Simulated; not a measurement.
# TiBr3: one candidate structure, part 3 of 3

Aim: relax TiBr3 from this start, TiAl3 (D0_22) type (I4/mmm, No. 139), and see where it ends.

DFT PBE, scalar-relativistic, plane waves, PAW. Earlier steps stand in the parts before.

### Step 5. Variant: basis.precision f64, eigensolver.kind davidson, accuracy medium

Contents of input.yaml:

```yaml
crystal:
  lattice:
    - [-2.4353659423, 2.4353659423, 3.826504769]
    - [2.4353659423, -2.4353659423, 3.826504769]
    - [2.4353659423, 2.4353659423, -3.826504769]
  atoms:
    - { symbol: Ti, position: [0.0, 0.0, 0.0], spin: 1.37 }
    - { symbol: Br, position: [0.5, 0.5, 0.0], spin: -0.21 }
    - { symbol: Br, position: [0.25, 0.75, 0.5] }
    - { symbol: Br, position: [0.75, 0.25, 0.5] }
basis:
  ecutwfc: 420
  precision: f64
kpoints:
  mp_grid: { grid: [14, 14, 14] }
hamiltonian:
  xc: pbe
scf:
  occupations: { method: gaussian, width: 0.1 }
  eigensolver: { kind: davidson }
output:
  forces: true
  eigenvalues: true
  stress: true
magnetization:
  spin_polarized: true
accuracy: medium
```

Started as:

```sh
$ dft run input.yaml --threads 1 --pin off --max-ram 2560MiB --backend cpu --events-out ev --progress --plain --runs-dir out
```

What it wrote:

```text
Warning: RAYON_NUM_THREADS=1 ignored (pool sized by the plan → 1); use --threads N
Engine: dft, x86_64-unknown-linux-gnu
Pseudopotentials: kind: paw
Pseudopotential: Ti, paw, valence charge 12, recommended cutoff 420 eV (normal), Ti.paw
Pseudopotential: Br, paw, valence charge 7, recommended cutoff 420 eV (normal), Br.paw
Functional definition: PBE
  parameter kappa = 0.804
  parameter beta = 0.06672455060314922
  exchange = pbe_x(kappa = kappa, mu = beta*pi^2/3)
  correlation = pbe_c(beta = beta)
Crystal: 4 atoms, lattice volume = 90.780 Å³
Basis set: ecut = 420 eV, 1801 PW (Γ), exchange–correlation on 72×72×72 points (8 copies of the dense FFT grid, shifted against one another)
Bands: 22, of which v1, the nominal top of the filled ones, is band 17 counted from 1 (16 counted from 0)
Symmetry: 16 space group operations
Space group: I4/mmm (ITA 139), of the structure as read, at distance tolerance 4.5e-5 Å
Magnetic group: BNS 139.531 (UNI 1191), of the structure as read, at distance tolerance 4.5e-5 Å
k-points: 244 of 2744
Non-local potential: Ti, projectors of the file, l = 0: 3, l = 1: 2, l = 2: 3, l = 3: 1
Non-local potential: Br, projectors of the file, l = 0: 2, l = 1: 2, l = 2: 2
PAW form: soft (Blöchl's): semilocal exchange-correlation on the pseudo side does not see the compensation charge
PAW one-centre angular grid: Ti, 590 points (default); XC on 64 Gauss nodes
PAW one-centre angular grid: Br, 110 points (default); XC on 64 Gauss nodes
Initial density: superposition of atomic densities (chi_scale 0.1, normalization cell, long waves kept (reshape's long-wave potential 0.00 eV rms))
Starting moments: Σ|m| = 1.58 μB on 2 of 4 sites
Initial wavefunctions: pseudopotential atomic-orbital guess
Functional: x = pbe(κ = 0.804, μ = 0.2195149727645171), c = pbe(β = 0.06672455060314922)
iter 1 solved again at ethr=5.60e-3 eV; its pass at ethr=1.00e-1 eV (dr2=1.85e0 eV) is discarded
SCF iter   1: F=—  HF=-10849.751440 eV  |F-HF|=—  |Δ(HF+E_count)|=         —  Δρ=2.89e-2 (↑2.89e-2 ↓1.11e-2)  dr2=1.90e0  dr2_m=1.20e-1  M=1.008 μB ∫|m|=2.199 μB  β_m=0.30  ethr=5.60e-3  ⟨swp⟩=2.4  Hψ=49921  notcnv=0
Mixer restart at iter 1: flushing history
preconditioner: auto → Kerker (q_TF=auto, 2.305 Å⁻¹)  [metal: Δε(μ)=0.001 eV  Ē_g=6.988 eV  σ=0.100 eV  W_gap=0.01  n_scr=14 (ndim 8)  ℏωp=19.5 eV  f_vac=0.000  D(μ)=3.56/eV (n_scr^D=26)]
spin=Collinear: Kerker preconditioning applied to the charge; magnetization (m = ρ↑ − ρ↓) channel mixes plain (no charge-response kernel on spin).
SCF iter   2: F=—  HF=-10849.818057 eV  |F-HF|=—  |Δ(HF+E_count)|=   6.66e-2  Δρ=1.63e-2 (↑1.63e-2 ↓8.21e-3)  dr2=6.15e-1  dr2_m=4.09e-2  M=1.001 μB ∫|m|=2.054 μB  β_m=0.47  ethr=5.60e-3  ⟨swp⟩=3.0  Hψ=22969  notcnv=0
iter 3 solved again at ethr=8.31e-5 eV; its pass at ethr=1.86e-3 eV (dr2=2.74e-2 eV) is discarded
SCF iter   3: F=—  HF=-10849.837584 eV  |F-HF|=—  |Δ(HF+E_count)|=   1.95e-2  Δρ=6.84e-3 (↑6.84e-3 ↓3.33e-3)  dr2=2.69e-2  dr2_m=9.67e-3  M=1.000 μB ∫|m|=1.878 μB  β_m=0.73  ethr=8.31e-5  ⟨swp⟩=3.0  Hψ=47268  notcnv=0
SCF iter   4: F=—  HF=-10849.893320 eV  |F-HF|=—  |Δ(HF+E_count)|=         —  Δρ=3.06e-3 (↑3.06e-3 ↓8.81e-4)  dr2=1.38e-2  dr2_m=1.84e-3  M=1.000 μB ∫|m|=1.811 μB  β_m=0.73  ethr=8.15e-5  ⟨swp⟩=3.5  Hψ=26868  notcnv=0
Mixer restart at iter 4: flushing history
SCF iter   5: F=—  HF=-10849.898391 eV  |F-HF|=—  |Δ(HF+E_count)|=   5.07e-3  Δρ=1.19e-3 (↑1.19e-3 ↓5.32e-4)  dr2=3.38e-3  dr2_m=2.30e-4  M=1.000 μB ∫|m|=1.810 μB  β_m=0.87  ethr=4.18e-5  ⟨swp⟩=3.5  Hψ=25556  notcnv=0
SCF iter   6: F=—  HF=-10849.897983 eV  |F-HF|=—  |Δ(HF+E_count)|=   4.08e-4  Δρ=3.18e-4 (↑3.18e-4 ↓2.14e-4)  dr2=1.99e-4  dr2_m=1.69e-5  M=1.000 μB ∫|m|=1.812 μB  β_m=0.92  ethr=1.02e-5  ⟨swp⟩=3.1  Hψ=21551  notcnv=0
SCF iter   7: F=—  HF=-10849.898224 eV  |F-HF|=—  |Δ(HF+E_count)|=   2.41e-4  Δρ=4.48e-4 (↑4.48e-4 ↓8.33e-5)  dr2=3.77e-4  dr2_m=3.15e-5  M=1.000 μB ∫|m|=1.824 μB  β_m=0.92  ethr=6.04e-7  ⟨swp⟩=3.6  Hψ=24768  notcnv=0
SCF iter   8: F=—  HF=-10849.898260 eV  |F-HF|=—  |Δ(HF+E_count)|=   3.61e-5  Δρ=9.05e-5 (↑9.05e-5 ↓4.13e-5)  dr2=6.96e-6  dr2_m=1.74e-6  M=1.000 μB ∫|m|=1.822 μB  β_m=0.96  ethr=6.04e-7  ⟨swp⟩=3.7  Hψ=24287  notcnv=0
SCF iter   9: F=—  HF=-10849.898272 eV  |F-HF|=—  |Δ(HF+E_count)|=   1.17e-5  Δρ=5.43e-5 (↑5.43e-5 ↓1.51e-5)  dr2=6.75e-6  dr2_m=4.04e-7  M=1.000 μB ∫|m|=1.820 μB  β_m=0.98  ethr=2.11e-8  ⟨swp⟩=3.5  Hψ=25498  notcnv=0
SCF iter  10: F=—  HF=-10849.898272 eV  |F-HF|=—  |Δ(HF+E_count)|=   1.08e-7  Δρ=4.68e-6 (↑4.68e-6 ↓4.03e-6)  dr2=1.30e-7  dr2_m=1.54e-9  M=1.000 μB ∫|m|=1.821 μB  β_m=0.99  ethr=2.05e-8  ⟨swp⟩=3.1  Hψ=20081  notcnv=0
SCF iter  11: F=—  HF=-10849.898272 eV  |F-HF|=—  |Δ(HF+E_count)|=   7.80e-8  Δρ=6.01e-6 (↑6.01e-6 ↓2.10e-6)  dr2=9.77e-8  dr2_m=4.77e-9  M=1.000 μB ∫|m|=1.821 μB  β_m=1.00  ethr=3.95e-10  ⟨swp⟩=4.0  Hψ=25026  notcnv=0
SCF iter  12: F=—  HF=-10849.898272 eV  |F-HF|=—  |Δ(HF+E_count)|=   3.41e-9  Δρ=5.79e-6 (↑5.79e-6 ↓1.69e-6)  dr2=1.03e-7  dr2_m=3.85e-9  M=1.000 μB ∫|m|=1.821 μB  β_m=1.00  ethr=2.96e-10  ⟨swp⟩=3.6  Hψ=24295  notcnv=0
SCF iter  13: F=—  HF=-10849.898272 eV  |F-HF|=—  |Δ(HF+E_count)|=   2.93e-9  Δρ=3.20e-6 (↑3.20e-6 ↓1.01e-6)  dr2=3.23e-8  dr2_m=1.10e-9  M=1.000 μB ∫|m|=1.821 μB  β_m=1.00  ethr=2.96e-10  ⟨swp⟩=2.0  Hψ=18985  notcnv=0
SCF iter  14: F=-10849.898272 eV  HF=-10849.898272 eV  |F-HF|=1.10e-9  |Δ(HF+E_count)|=   2.40e-9  Δρ=6.34e-7 (↑6.34e-7 ↓2.17e-7)  dr2=1.21e-9  dr2_m=4.54e-11  M=1.000 μB ∫|m|=1.821 μB  ethr=9.78e-11  ⟨swp⟩=2.7  Hψ=19684  notcnv=0
SCF 1 converged in 14 iterations: F = -10849.898272 eV  dr2 = 1.21e-9
  Residual-converged pass: ⟨swp⟩=2.4  Hψ=18516  notcnv=0  max |occ|·‖R‖ = 6.7e-6 eV (tolerance 6.7e-6 eV)  dr2=1.13e-9  dr2_m=4.75e-11  dr2_onsite=1.09e-10  max |Δocc| = 2.5e-9
SCF converged after 14 iterations
Magnetization: 1.0001 μB (17.0000 up, 16.0000 down)
Absolute magnetization: 1.8190 μB (∫|ρ↑−ρ↓|, with the PAW one-centre terms)
Spin contamination: 0.1342 ħ² per cell (⟨S²⟩ above its minimum at these occupations)
Per-site moments (μB) at R_I (Å): [(1.2478851287675252, 1.2775213546480755), (-0.1897448385052835, 1.2775213546480755), (-0.10117042924512937, 1.2775213546480755), (-0.10117042924512931, 1.2775213546480755)]
Free energy (F): -10849.898272 eV
Harris-Foulkes:  -10849.898272 eV  (|F-HF|=1.10e-9)
Internal energy: -10849.885152 eV  (E = F + TS)
E sigma→0 (E₀):  -10849.891712 eV
Entropy (-TS):   -0.013120 eV (-3.280 meV/atom)
Fermi energy:    7.577578 eV
--- Per-component energies (eV) ---
  E_band       = -211.514241
  E_kinetic    = 666.916559
  E_local      = -1522.168094  (includes V_loc(G=0)·N_el)
  E_nonlocal   = 222.927493
  E_hartree    = 528.018138
  E_xc         = -887.543816
  E_vxc        = -428.506506  (∫ρ·V_xc dr)
  E_paw        = -7788.740821  (= ΣΔE_a)
  E_vpaw       = -206.721019  (= ΣTr[D̂ρ^β])
  E_aug_tail   = 0.000120  (compensation charges beyond the density's cutoff)
  E_ewald      = -2069.294731
  E_smearing   = -0.013120  (= −TS)
  E_closure    = 0.000000  (closes the sum)
  Σ components = -10849.898272   (vs F -10849.898272, Δ=0.00e0)
--- Forces (eV/Å), atoms counted from 1 ---
  atom   1  Ti    -0.00000000     0.00000000     0.00000000
  atom   2  Br     0.00000000     0.00000000     0.00000000
  atom   3  Br     0.00000000     0.00000000     0.00000000
  atom   4  Br     0.00000000     0.00000000     0.00000000
  max |Σ_I F_I| component: 5.92e-31 eV/Å
--- Stress (GPa, compression-positive) ---
        0.002104       0.000000       0.000000
        0.000000       0.002104       0.000000
       -0.000000      -0.000000      -0.005174
  P = ⅓ Tr σ = -0.0003 GPa (-0.003 kbar)
--- Band table (eV; the first three rows and the last of 488) ---
  k-point 0 ↑: bands = ["-50.9310", "-27.1748", "-27.1748", "-27.0908", "-8.5836", "-6.7941", "-5.7246", "3.2108", "3.2108", "3.5245", "3.6560", "4.3486", "4.3486", "6.4194", "6.4194", "6.4748", "6.9649", "7.0861", "8.6290", "8.6331", "8.6331", "9.5103"]
  k-point 1 ↑: bands = ["-50.9310", "-27.1749", "-27.1749", "-27.0908", "-8.5485", "-6.8188", "-5.7536", "3.0389", "3.3247", "3.3374", "3.8333", "4.2773", "4.5685", "6.1514", "6.4117", "6.4721", "6.9990", "7.1870", "8.6247", "8.6535", "8.6838", "9.7749"]
  k-point 2 ↑: bands = ["-50.9310", "-27.1751", "-27.1750", "-27.0909", "-8.4454", "-6.8867", "-5.8400", "2.7660", "3.0133", "3.6551", "4.0960", "4.1185", "4.9803", "5.6044", "6.4029", "6.4799", "7.0418", "7.4487", "8.5968", "8.7104", "8.8027", "10.3772"]
  k-point 243 ↓: bands = ["-49.7504", "-26.0580", "-26.0580", "-25.7922", "-7.8187", "-7.1071", "-6.9371", "2.1928", "2.1928", "3.0525", "5.5849", "5.6042", "5.6042", "5.6497", "6.9183", "6.9183", "8.3689", "8.6586", "8.8385", "8.8385", "8.8676", "11.5977"]
```

It took 52 s on 1 thread of Intel Xeon 6975P-C (Granite Rapids), shared host; peak memory 0.79 GiB.

```csv
run,ending,energy change,pressure (GPa),gap (eV),abs. moment (μB),force (eV/Å),cycles,time
step 4,converged,0,0.0,0.00,1.82,0.00,-,2.6 min
variant,converged,0.0 meV/atom,0.0,0.00,1.82,0.00,14,52 s
```

The changed input (arithmetic precision, solver and accuracy level) leaves the energy the same to the digits printed.

### Step 6. Results

What follows sums up all 3 parts.

Formation energies count from the elements, computed with the same settings in runs not shown here.

Rows marked E are candidates relaxed earlier by the same steps.

```
candidate                                 start  space group at the end  atoms  volume (Å³/atom)  energy above the lowest (meV/atom)  gap on the mesh (eV)  formation energy (eV/atom)  largest moment (μB)
        A  TiAl3 (D0_22) type (I4/mmm, No. 139)                  I4/mmm      4             22.70                                 0.0                  0.00                      -0.170                 1.25
       E1             A15 type (Pm-3n, No. 223)                   Pm-3n      8             24.19                                54.5                  0.00                      -0.116                 1.68
```

In words: A (I4/mmm) is lowest, 54 meV/atom under E1. The ranking holds among these candidates alone. With -0.17 eV/atom the lowest lies under the elements, which doesn't yet make it stable against other compounds of them.
